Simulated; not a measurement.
# AlInSb2: the cost of one run

Program: an electronic-structure code. Level of theory: DFT PBEsol, scalar-relativistic, plane waves, PAW. These are calculated values, not measurements.

## Step 1: The structure to begin with

The structure is tetragonal, space group P-4m2 (No. 115). Conventional cell: a = 4.478 Å, b = 4.478 Å, c = 6.331 Å, α = 90.00°, β = 90.00°, γ = 90.00°. Around Al (site symmetry -4m2) lie 4 Sb at 2.68 Å. Around In (site symmetry -4m2) lie 4 Sb at 2.80 Å. Sb (site symmetry 2mm) has 2 Al at 2.68 Å and 2 In at 2.80 Å as nearest neighbours.

Structure file:

```
CELL_PARAMETERS angstrom
4.47755 0.00000 0.00000
0.00000 4.47755 0.00000
0.00000 0.00000 6.33070
ATOMIC_POSITIONS crystal
Al 0.00000 0.00000 0.00000
In 0.50000 0.50000 0.50000
Sb 0.00000 0.50000 0.23349
Sb 0.50000 0.00000 0.76651
```

It goes back to an entry of the Materials Project, which need not be the stable form.

This cell was relaxed beforehand with the same method: volume 31.73 Å³/atom, gap on the mesh 0.49 eV.

## Step 2: The scan

The energy is mapped over a normal mode and a strain (zone-centre modes of the cell shown) (x along [1 0 0], y along [0 1 0], z along [0 0 1] of the conventional cell).

The axes are (1) amplitude of mode 4 (47 cm⁻¹), largest displacement in the unstrained cell: 7 values from −0.39 Å; (2) strain +e along z and -e/2 along x and y: 7 values from −7.00 %.

Nothing else is relaxed (the pattern is fixed in fractional coordinates). Energies count from the relaxed high-symmetry cell. Points are written as (first, second).

The modes come from a phonon run on the reference cell, made beforehand.

The patterns, per unit of each coordinate (Å):

| atom | x1 | y1 | z1 |
| --- | --- | --- | --- |
| Al1 | 1.000 | 0.000 | 0.000 |
| In2 | -0.693 | 0.000 | 0.000 |
| Sb3 | -0.552 | 0.000 | 0.000 |
| Sb4 | 0.984 | 0.000 | 0.000 |

## Step 3: The run at (−0.13 Å, −7.00 %)

The input, input.yaml:

```yaml
crystal:
  lattice:
    - [4.6342632731, 0.0, 0.0]
    - [0.0, 4.6342632731, 0.0]
    - [0.0, 0.0, 5.8875554351]
  atoms:
    - { symbol: Al, position: [-0.029100742, 0.0, 0.0] }
    - { symbol: In, position: [0.5201762698, 0.5, 0.5] }
    - { symbol: Sb, position: [0.0160621267, 0.5, 0.2334933427] }
    - { symbol: Sb, position: [0.4713605396, 0.0, 0.7665066573] }
basis:
  ecutwfc: 420
kpoints:
  mp_grid: { grid: [8, 8, 6] }
hamiltonian:
  xc: pbesol
scf:
  occupations: { method: gaussian, width: 0.05 }
output:
  forces: true
  stress: true
  eigenvalues: true
```

The run is started by

```console
> dft run input.yaml --threads 1 --pin off --max-ram 2048MiB --backend cpu --events-out ev --progress --plain --runs-dir out
```

**Question.** How long does this run take on 1 thread of Intel Xeon 6975P-C (Granite Rapids), shared host, and how much memory does it need?

About 20 s, with a peak of 0.63 GiB.
